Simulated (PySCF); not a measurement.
# CoF6 (-3): ligand-field states, spin distribution

What do calculations give for the ligand-field states, spin distribution of CoF6 (-3)?

Computed with PySCF 2.14.0 and routines of our own; the level stands in each step. Atoms count from 0.

## 1. The system as given

7 atoms, charge -3, states of the metal's open shell are computed; geometry from: model start, shaken.

## 2. Relaxing the molecule at PBE0-D3(BJ)/def2-SVP

The job: settings as JSON, then the geometry in Å.

```
{"job": {"xc": "PBE0", "basis": "def2-SVP", "d3": "d3bj", "grid": 1, "maxiter": 45, "solvent": "water", "kind": "geom"}, "charge": -3, "metal": "Co", "open_shell": "d6"}
Co     0.000020     0.004480    -0.004110
F     -0.013360    -0.006820     1.895130
F      0.000900     0.020100    -1.917380
F      1.900690     0.007350     0.005350
F     -1.908420    -0.013960    -0.000440
F      0.010430     1.889840    -0.006860
F     -0.028520    -1.929340    -0.027630
```

On the command line:

```bash
$ OMP_NUM_THREADS=1 python lf_run.py task.json out
```

One launch serves the whole session: the jobs run in the order shown.

Log:

```text
step   0  E = -1980.86198051  max force = 0.014608
step   1  E = -1980.86368328  max force = 0.003541
step   2  E = -1980.86279811  max force = 0.005333
step   3  E = -1980.86383488  max force = 0.003254
step   4  E = -1980.86401841  max force = 0.001215
step   5  E = -1980.86399801  max force = 0.000784
step   6  E = -1980.86403955  max force = 0.000666
step   7  E = -1980.86404226  max force = 0.000370
optimisation converged
```

Wall time 2.2 min (1 thread of Arm Neoverse V1, shared host); peak memory 0.79 GiB.

Along the way: (the energy doesn't fall at every step)

| step | energy from step 0 (eV) | largest force component (eV/Å) |
| --- | --- | --- |
| 0 | 0.0000 | 0.7512 |
| 1 | -0.0463 | 0.1821 |
| 2 | -0.0222 | 0.2742 |
| 3 | -0.0505 | 0.1673 |
| 4 | -0.0555 | 0.0625 |
| 5 | -0.0549 | 0.0403 |
| 6 | -0.0560 | 0.0342 |
| 7 | -0.0561 | 0.0190 |

Close pairs (by a distance rule), those that changed most:

| bond | before (Å) | after (Å) | change (Å) |
| --- | --- | --- | --- |
| Co0–F1 | 1.899 | 1.955 | +0.056 |
| Co0–F2 | 1.913 | 1.956 | +0.043 |
| Co0–F5 | 1.885 | 1.928 | +0.042 |
| Co0–F3 | 1.901 | 1.924 | +0.023 |
| Co0–F4 | 1.909 | 1.924 | +0.016 |
| Co0–F6 | 1.934 | 1.929 | -0.005 |

Where it ended (Å):

```xyz
7
CoF6
Co   -0.0052   -0.0032   -0.0076
F    -0.0072   -0.0089    1.9478
F    -0.0038    0.0013   -1.9635
F     1.9185    0.0171   -0.0059
F    -1.9292   -0.0269   -0.0092
F     0.0232    1.9241   -0.0033
F    -0.0346   -1.9319   -0.0142
```

| at the end point | value |
| --- | --- |
| rotational constants (GHz, main isotopes) | 1.793, 1.789, 1.743 |
| ⟨S²⟩ | 6.004 |

## 3. Ligand-field states: state-averaged CASSCF in water

The job: settings as JSON, then the geometry in Å.

```
{"job": {"kind": "lf", "basis": {"metal": "x2c-TZVPall", "ligand": "x2c-SVPall"}, "nevpt": true, "solvent": "water"}, "charge": -3, "metal": "Co", "open_shell": "d6"}
Co     0.000000     0.000000     0.000000
F      0.000000     0.000000     1.935830
F     -0.000000    -0.000000    -1.935830
F      1.935830    -0.000000    -0.000000
F     -1.935830     0.000000     0.000000
F      0.000000     1.935830    -0.000000
F     -0.000000    -1.935830     0.000000
```

With the program's defaults for keys left out, this is: state-averaged CASSCF of the metal d shell, SC-NEVPT2 on the averaged canonical orbitals, state-interaction spin-orbit coupling.

Log:

```text
basis functions 132, electrons 84, active (6e, 5o)
stage 1: DIIS on the effective Fock matrix, level shift 0.30
cycle   1  E = -1980.7497379010  dE = -1.981e+03  max|g| = 4.378e+00
cycle   2  E = -1987.0676373941  dE = -6.318e+00  max|g| = 1.992e+00
cycle   3  E = -1988.5846002271  dE = -1.517e+00  max|g| = 1.028e+00
cycle   4  E = -1988.8431281173  dE = -2.585e-01  max|g| = 1.751e-01
cycle   5  E = -1988.8880206329  dE = -4.489e-02  max|g| = 1.220e-01
cycle   6  E = -1988.8836761860  dE =  4.344e-03  max|g| = 8.472e-02
cycle   7  E = -1988.9010878947  dE = -1.741e-02  max|g| = 1.435e-02
cycle   8  E = -1988.8802431922  dE =  2.084e-02  max|g| = 9.718e-02
cycle   9  E = -1988.7440663165  dE =  1.362e-01  max|g| = 3.099e-01
cycle  10  E = -1988.1699020675  dE =  5.742e-01  max|g| = 7.944e-01
cycle  11  E = -1986.9330729036  dE =  1.237e+00  max|g| = 1.050e+00
cycle  12  E = -1985.8987119543  dE =  1.034e+00  max|g| = 1.390e+00
cycle  13  E = -1985.0549329979  dE =  8.438e-01  max|g| = 1.689e+00
cycle  14  E = -1984.4618359796  dE =  5.931e-01  max|g| = 2.300e+00
cycle  15  E = -1984.0582933101  dE =  4.035e-01  max|g| = 2.229e+00
stage 2: quasi-Newton rotations from the point of smallest gradient
cycle  17  E = -1988.9017855305  dE = -6.976e-04  max|g| = 4.568e-03
cycle  18  E = -1988.9018250203  dE = -3.949e-05  max|g| = 2.829e-03
cycle  19  E = -1988.9018311223  dE = -6.102e-06  max|g| = 1.197e-03
cycle  20  E = -1988.9018320305  dE = -9.082e-07  max|g| = 1.535e-04
cycle  21  E = -1988.9018320543  dE = -2.374e-08  max|g| = 5.908e-05
cycle  22  E = -1988.9018320583  dE = -4.069e-09  max|g| = 8.759e-06
converged average energy = -1988.9018320583

 mult deg   label        CASSCF/cm-1   NEVPT2/cm-1
   5   3   5T2g                0.0           0.0
   1   1   1A1g            18599.7        8476.1
   3   3   3T1g            16026.6       10180.5
   5   2   5Eg              9642.0       13508.5
   3   3   3T2g            20333.2       16071.0
   1   3   1T1g            26630.9       20811.2
   3   3   3T1g            24535.2       22775.8
   3   3   3T2g            26978.8       24592.2
   3   3   3T1g            28909.7       26563.5
   3   2   3Eg             28784.4       28130.6
   1   3   1T2g            33862.6       31024.9
   3   3   3T2g            33878.2       32220.6
   3   1   3A2g            34817.2       34569.7
   1   2   1Eg             36968.2       34592.6
   1   3   1T2g            39783.9       35749.4
   1   1   1A1g            38374.1       36189.1
   3   2   3Eg             36003.3       37267.7
   3   3   3T1g            35951.6       37741.5
   3   3   3T2g            41440.9       40045.1
   1   3   1T1g            41751.4       40815.9
   3   1   3A1g            40039.9       41679.0
   1   1   1A2g            42175.5       42342.6
   1   3   1T2g            47096.0       45000.1
   3   3   3T1g            43650.8       45838.7
   3   2   3Eg             47027.0       46710.2
   1   3   1T2g            48892.4       47049.2
   1   2   1Eg             47103.6       48121.7
   1   1   1A2g            57280.9       53333.0
   1   2   1Eg             56797.5       53537.1
   1   1   1A1g            52950.3       53556.1
   1   3   1T1g            59966.0       56749.8
   3   3   3T1g            66220.0       59956.4
   1   3   1T2g            61804.6       61154.9
   3   1   3A2g            67325.1       61254.4
   1   3   1T2g            71768.2       64258.0
   3   3   3T2g            70011.3       65481.7
   3   3   3T1g            73507.2       69293.4
   1   3   1T1g            80708.3       75831.9
   1   2   1Eg             80644.7       77015.7
   1   1   1A1g            83674.9       79133.1
   1   2   1Eg             98883.2       87128.8
   1   3   1T2g           105685.7       96816.3
   1   1   1A1g           132784.9      118621.1

spin-orbit levels / cm-1
      0.00  x3  5T2g 1.00
    252.81  x2  5T2g 1.00
    274.78  x3  5T2g 1.00
    616.45  x1  5T2g 0.99
    662.80  x3  5T2g 0.99
    693.70  x3  5T2g 1.00
   8400.75  x1  1A1g 0.83 3T1g 0.16
  10366.43  x2  3T1g 0.99
  10403.53  x3  3T1g 0.99
  10897.52  x3  3T1g 0.99
  11619.13  x1  3T1g 0.82 1A1g 0.17
  13919.12  x2  5Eg 0.99
  13920.44  x3  5Eg 0.99
  13921.77  x3  5Eg 0.99
  13923.25  x1  5Eg 0.99
  13924.01  x1  5Eg 0.99
  16328.08  x3  3T2g 0.97
  16448.77  x2  3T2g 0.99
  16607.52  x3  3T2g 0.99
  16672.78  x1  3T2g 0.99
  21108.69  x3  1T1g 0.88 3T1g 0.10
  23094.54  x2  3T1g 0.92 3T2g 0.08
  23184.86  x3  3T1g 0.98
  23282.94  x1  3T1g 1.00
  23407.23  x3  3T1g 0.85 1T1g 0.09 3T2g 0.05
  24904.22  x3  3T2g 0.94 3T1g 0.04
  24965.57  x2  3T2g 0.91 3T1g 0.08
```

Wall time 12 s (1 thread of Arm Neoverse V1, shared host); peak memory 0.44 GiB.

Key values:

| quantity | value |
| --- | --- |
| spin-orbit constant ζ | 558 cm⁻¹ |

Powder susceptibility:

| T (K) | χT (cm³ K/mol) | μ(eff) |
| --- | --- | --- |
| 2 | 3.126 | 5.00 |
| 5 | 3.153 | 5.02 |
| 10 | 3.197 | 5.06 |
| 20 | 3.286 | 5.13 |
| 30 | 3.375 | 5.20 |
| 50 | 3.551 | 5.33 |
| 75 | 3.752 | 5.48 |
| 100 | 3.911 | 5.59 |
| 150 | 4.093 | 5.72 |
| 200 | 4.155 | 5.76 |
| 250 | 4.156 | 5.76 |
| 300 | 4.128 | 5.75 |

The fields below are evaluated on a grid from the run's orbitals.

The spin density lies nearest to Co0 93 %.

## 4. Spin distribution: unrestricted DFT, spin states

The job: settings as JSON, then the geometry in Å.

```
{"job": {"kind": "spin", "xc": "BP86"}, "charge": -3, "metal": "Co", "open_shell": "d6"}
Co     0.000000     0.000000     0.000000
F      0.000000     0.000000     1.935830
F     -0.000000    -0.000000    -1.935830
F      1.935830    -0.000000    -0.000000
F     -1.935830     0.000000     0.000000
F      0.000000     1.935830    -0.000000
F     -0.000000    -1.935830     0.000000
```

With the program's defaults for keys left out, this is: unrestricted DFT energies of the spin multiplicities at one geometry, beside CASSCF and NEVPT2 of the metal shell.

Log:

```text
multiplicity 5
final grid: 82920 points
cycle   1  E = -1990.5396799406  dE =  2.530e+00  |g| = 3.051e+00  |ddm| = 1.668e+00
cycle   2  E = -1969.4122465408  dE =  2.113e+01  |g| = 6.997e+00  |ddm| = 1.201e+01
cycle   3  E = -1993.0531296130  dE = -2.364e+01  |g| = 6.303e-01  |ddm| = 1.195e+01
cycle   4  E = -1992.5792209944  dE =  4.739e-01  |g| = 1.350e+00  |ddm| = 1.607e+00
cycle   5  E = -1993.1564502233  dE = -5.772e-01  |g| = 3.923e-01  |ddm| = 1.327e+00
cycle   6  E = -1993.1836589477  dE = -2.721e-02  |g| = 2.378e-01  |ddm| = 1.959e-01
cycle   7  E = -1993.1942501536  dE = -1.059e-02  |g| = 1.546e-01  |ddm| = 8.696e-02
cycle   8  E = -1993.1996573485  dE = -5.407e-03  |g| = 6.987e-02  |ddm| = 9.127e-02
cycle   9  E = -1993.2011993204  dE = -1.542e-03  |g| = 1.597e-02  |ddm| = 6.041e-02
cycle  10  E = -1993.2012869044  dE = -8.758e-05  |g| = 2.673e-03  |ddm| = 1.086e-02
cycle  11  E = -1993.2012922029  dE = -5.298e-06  |g| = 2.089e-03  |ddm| = 1.174e-02
cycle  12  E = -1993.2012927958  dE = -5.928e-07  |g| = 2.030e-03  |ddm| = 1.749e-03
cycle  13  E = -1993.2012983289  dE = -5.533e-06  |g| = 1.516e-03  |ddm| = 1.795e-02
cycle  14  E = -1993.2013011348  dE = -2.806e-06  |g| = 9.549e-04  |ddm| = 1.355e-02
cycle  15  E = -1993.2013027758  dE = -1.641e-06  |g| = 2.572e-04  |ddm| = 2.403e-02
cycle  16  E = -1993.2013029460  dE = -1.702e-07  |g| = 2.295e-04  |ddm| = 5.941e-03
converged SCF energy = -1993.2013029460
multiplicity 1
final grid: 82920 points
cycle   1  E = -1991.7143771703  dE =  1.332e+00  |g| = 2.467e+00  |ddm| = 1.338e+00
cycle   2  E = -1971.9418094527  dE =  1.977e+01  |g| = 6.052e+00  |ddm| = 1.262e+01
cycle   3  E = -1991.5032894726  dE = -1.956e+01  |g| = 2.740e+00  |ddm| = 1.265e+01
cycle   4  E = -1992.3776726896  dE = -8.744e-01  |g| = 1.982e+00  |ddm| = 6.025e-01
cycle   5  E = -1993.1733473853  dE = -7.957e-01  |g| = 3.406e-01  |ddm| = 9.032e-01
cycle   6  E = -1993.1710526095  dE =  2.295e-03  |g| = 3.637e-01  |ddm| = 4.187e-01
cycle   7  E = -1993.2055918376  dE = -3.454e-02  |g| = 1.815e-01  |ddm| = 2.122e-01
cycle   8  E = -1993.2126564945  dE = -7.065e-03  |g| = 7.866e-02  |ddm| = 4.121e-02
cycle   9  E = -1993.2143179220  dE = -1.661e-03  |g| = 3.161e-03  |ddm| = 3.301e-02
cycle  10  E = -1993.2143206301  dE = -2.708e-06  |g| = 1.712e-03  |ddm| = 3.269e-03
cycle  11  E = -1993.2143214376  dE = -8.076e-07  |g| = 6.224e-04  |ddm| = 9.935e-04
converged SCF energy = -1993.2143214376
```

It took 17 s on 1 thread of Arm Neoverse V1, shared host; peak memory 0.62 GiB.

## 5. Spin distribution: unrestricted DFT, spin states

The job, as its differences from that of step 4:

```diff
@@ -1,2 +1,2 @@
-{"job": {"kind": "spin", "xc": "BP86"}, "charge": -3, "metal": "Co", "open_shell": "d6"}
+{"job": {"kind": "spin", "xc": "TPSSh"}, "charge": -3, "metal": "Co", "open_shell": "d6"}
 Co     0.000000     0.000000     0.000000
```

Level: unrestricted DFT energies of the spin multiplicities at one geometry, beside CASSCF and NEVPT2 of the metal shell.

Log:

```text
multiplicity 5
final grid: 82920 points
cycle   1  E = -1992.6776610508  dE =  1.776e-01  |g| = 9.972e-01  |ddm| = 8.459e-01
cycle   2  E = -1988.0882305225  dE =  4.589e+00  |g| = 3.719e+00  |ddm| = 7.315e+00
cycle   3  E = -1992.9288163815  dE = -4.841e+00  |g| = 2.116e-01  |ddm| = 7.309e+00
cycle   4  E = -1992.9315010231  dE = -2.685e-03  |g| = 1.919e-01  |ddm| = 2.426e-01
cycle   5  E = -1992.9419318851  dE = -1.043e-02  |g| = 4.575e-02  |ddm| = 1.228e-01
cycle   6  E = -1992.9424910713  dE = -5.592e-04  |g| = 1.269e-02  |ddm| = 1.959e-02
cycle   7  E = -1992.9425257962  dE = -3.472e-05  |g| = 6.443e-03  |ddm| = 8.212e-03
cycle   8  E = -1992.9425401272  dE = -1.433e-05  |g| = 7.238e-04  |ddm| = 4.546e-03
cycle   9  E = -1992.9425413105  dE = -1.183e-06  |g| = 5.965e-04  |ddm| = 2.004e-03
cycle  10  E = -1992.9425418833  dE = -5.727e-07  |g| = 4.722e-04  |ddm| = 9.469e-04
converged SCF energy = -1992.9425418833
multiplicity 1
final grid: 82920 points
cycle   1  E = -1992.4988565636  dE =  3.279e-01  |g| = 1.337e+00  |ddm| = 9.314e-01
cycle   2  E = -1975.0276550988  dE =  1.747e+01  |g| = 4.917e+00  |ddm| = 1.227e+01
cycle   3  E = -1991.4370231508  dE = -1.641e+01  |g| = 2.572e+00  |ddm| = 1.232e+01
cycle   4  E = -1992.7875786776  dE = -1.351e+00  |g| = 8.447e-01  |ddm| = 6.769e-01
cycle   5  E = -1992.9055209110  dE = -1.179e-01  |g| = 3.887e-01  |ddm| = 3.139e-01
cycle   6  E = -1992.9384102258  dE = -3.289e-02  |g| = 1.283e-01  |ddm| = 1.027e-01
cycle   7  E = -1992.9427894182  dE = -4.379e-03  |g| = 3.793e-02  |ddm| = 6.933e-02
cycle   8  E = -1992.9431629085  dE = -3.735e-04  |g| = 1.972e-02  |ddm| = 2.686e-02
cycle   9  E = -1992.9432677392  dE = -1.048e-04  |g| = 3.028e-03  |ddm| = 7.570e-03
cycle  10  E = -1992.9432701276  dE = -2.388e-06  |g| = 3.415e-04  |ddm| = 1.362e-03
cycle  11  E = -1992.9432701566  dE = -2.903e-08  |g| = 3.604e-05  |ddm| = 1.459e-04
converged SCF energy = -1992.9432701566
```

Wall time 30 s (1 thread of Arm Neoverse V1, shared host); peak memory 0.62 GiB.

## 6. Spin distribution: unrestricted DFT, spin states

The job, as its differences from that of step 5:

```diff
@@ -1,2 +1,2 @@
-{"job": {"kind": "spin", "xc": "TPSSh"}, "charge": -3, "metal": "Co", "open_shell": "d6"}
+{"job": {"kind": "spin", "xc": "B3LYP"}, "charge": -3, "metal": "Co", "open_shell": "d6"}
 Co     0.000000     0.000000     0.000000
```

Level: unrestricted DFT energies of the spin multiplicities at one geometry, beside CASSCF and NEVPT2 of the metal shell.

Log (excerpt; [...] marks lines left out):

```text
multiplicity 5
final grid: 82920 points
cycle   1  E = -1992.9099649959  dE =  1.934e-02  |g| = 6.151e-01  |ddm| = 7.065e-01
cycle   2  E = -1992.5586545380  dE =  3.513e-01  |g| = 1.397e+00  |ddm| = 8.584e-01
cycle   3  E = -1993.0051453121  dE = -4.465e-01  |g| = 1.347e-01  |ddm| = 5.266e-01
cycle   4  E = -1993.0107821431  dE = -5.637e-03  |g| = 2.015e-02  |ddm| = 9.115e-02
cycle   5  E = -1993.0108731839  dE = -9.104e-05  |g| = 9.969e-03  |ddm| = 1.329e-02
cycle   6  E = -1993.0109085003  dE = -3.532e-05  |g| = 1.528e-03  |ddm| = 6.899e-03
cycle   7  E = -1993.0109101322  dE = -1.632e-06  |g| = 1.173e-03  |ddm| = 2.122e-03
cycle   8  E = -1993.0109115649  dE = -1.433e-06  |g| = 4.413e-04  |ddm| = 1.629e-03
cycle   9  E = -1993.0109128750  dE = -1.310e-06  |g| = 4.380e-04  |ddm| = 1.942e-03
cycle  10  E = -1993.0109139032  dE = -1.028e-06  |g| = 4.257e-04  |ddm| = 1.529e-03
[... 6 cycles left out ...]
cycle  17  E = -1993.0109915582  dE = -1.752e-05  |g| = 7.798e-03  |ddm| = 1.321e-01
cycle  18  E = -1993.0109917681  dE = -2.100e-07  |g| = 7.674e-03  |ddm| = 4.444e-03
cycle  19  E = -1993.0109999658  dE = -8.198e-06  |g| = 3.934e-03  |ddm| = 4.422e-02
cycle  20  E = -1993.0110004875  dE = -5.217e-07  |g| = 1.431e-03  |ddm| = 1.704e-02
cycle  21  E = -1993.0110041951  dE = -3.708e-06  |g| = 7.906e-04  |ddm| = 1.053e-02
cycle  22  E = -1993.0110137565  dE = -9.561e-06  |g| = 1.646e-03  |ddm| = 4.875e-02
cycle  23  E = -1993.0110156926  dE = -1.936e-06  |g| = 3.439e-04  |ddm| = 7.048e-03
cycle  24  E = -1993.0110167566  dE = -1.064e-06  |g| = 4.363e-04  |ddm| = 1.016e-02
cycle  25  E = -1993.0110181454  dE = -1.389e-06  |g| = 3.403e-04  |ddm| = 2.318e-02
cycle  26  E = -1993.0110182747  dE = -1.293e-07  |g| = 2.252e-04  |ddm| = 9.028e-03
converged SCF energy = -1993.0110182747
multiplicity 1
final grid: 82920 points
cycle   1  E = -1992.8110708229  dE =  8.927e-02  |g| = 8.815e-01  |ddm| = 7.778e-01
cycle   2  E = -1988.2890075921  dE =  4.522e+00  |g| = 3.625e+00  |ddm| = 7.520e+00
cycle   3  E = -1992.9887049453  dE = -4.700e+00  |g| = 2.533e-01  |ddm| = 7.521e+00
cycle   4  E = -1992.9967327393  dE = -8.028e-03  |g| = 1.738e-01  |ddm| = 1.820e-01
cycle   5  E = -1993.0058123306  dE = -9.080e-03  |g| = 3.895e-02  |ddm| = 1.079e-01
cycle   6  E = -1993.0061963291  dE = -3.840e-04  |g| = 1.013e-02  |ddm| = 1.450e-02
cycle   7  E = -1993.0062190700  dE = -2.274e-05  |g| = 4.613e-03  |ddm| = 4.731e-03
cycle   8  E = -1993.0062251526  dE = -6.083e-06  |g| = 3.692e-04  |ddm| = 2.555e-03
cycle   9  E = -1993.0062252076  dE = -5.493e-08  |g| = 6.415e-05  |ddm| = 2.947e-04
converged SCF energy = -1993.0062252076
```

Run time: 28 s. Hardware: 1 thread of Arm Neoverse V1, shared host; peak memory 0.62 GiB.

## 7. Spin distribution: unrestricted DFT, spin states

The job, as its differences from that of step 6:

```diff
@@ -1,2 +1,2 @@
-{"job": {"kind": "spin", "xc": "B3LYP"}, "charge": -3, "metal": "Co", "open_shell": "d6"}
+{"job": {"kind": "spin", "xc": "PBE0"}, "charge": -3, "metal": "Co", "open_shell": "d6"}
 Co     0.000000     0.000000     0.000000
```

Level: unrestricted DFT energies of the spin multiplicities at one geometry, beside CASSCF and NEVPT2 of the metal shell.

Log:

```text
multiplicity 5
final grid: 82920 points
cycle   1  E = -1992.1139389411  dE = -9.637e-03  |g| = 4.556e-01  |ddm| = 5.894e-01
cycle   2  E = -1991.9528962210  dE =  1.610e-01  |g| = 9.601e-01  |ddm| = 6.233e-01
cycle   3  E = -1992.1680336511  dE = -2.151e-01  |g| = 6.271e-02  |ddm| = 3.783e-01
cycle   4  E = -1992.1693611156  dE = -1.327e-03  |g| = 1.133e-02  |ddm| = 4.718e-02
cycle   5  E = -1992.1693966280  dE = -3.551e-05  |g| = 4.588e-03  |ddm| = 7.088e-03
cycle   6  E = -1992.1694050112  dE = -8.383e-06  |g| = 1.020e-03  |ddm| = 3.515e-03
cycle   7  E = -1992.1694065875  dE = -1.576e-06  |g| = 6.336e-04  |ddm| = 2.013e-03
cycle   8  E = -1992.1694072675  dE = -6.800e-07  |g| = 4.245e-04  |ddm| = 9.473e-04
converged SCF energy = -1992.1694072675
multiplicity 1
final grid: 82920 points
cycle   1  E = -1992.0144370625  dE =  4.257e-02  |g| = 7.251e-01  |ddm| = 6.779e-01
cycle   2  E = -1991.2997494088  dE =  7.147e-01  |g| = 1.909e+00  |ddm| = 9.992e-01
cycle   3  E = -1992.1396360707  dE = -8.399e-01  |g| = 1.637e-01  |ddm| = 6.603e-01
cycle   4  E = -1992.1474064635  dE = -7.770e-03  |g| = 2.615e-02  |ddm| = 9.674e-02
cycle   5  E = -1992.1476178444  dE = -2.114e-04  |g| = 4.456e-03  |ddm| = 1.429e-02
cycle   6  E = -1992.1476232089  dE = -5.365e-06  |g| = 2.620e-04  |ddm| = 2.531e-03
cycle   7  E = -1992.1476232108  dE = -1.949e-09  |g| = 2.670e-04  |ddm| = 1.647e-04
converged SCF energy = -1992.1476232108
```

It took 15 s on 1 thread of Arm Neoverse V1, shared host; peak memory 0.64 GiB.

(Continued in part 2 of 2.)
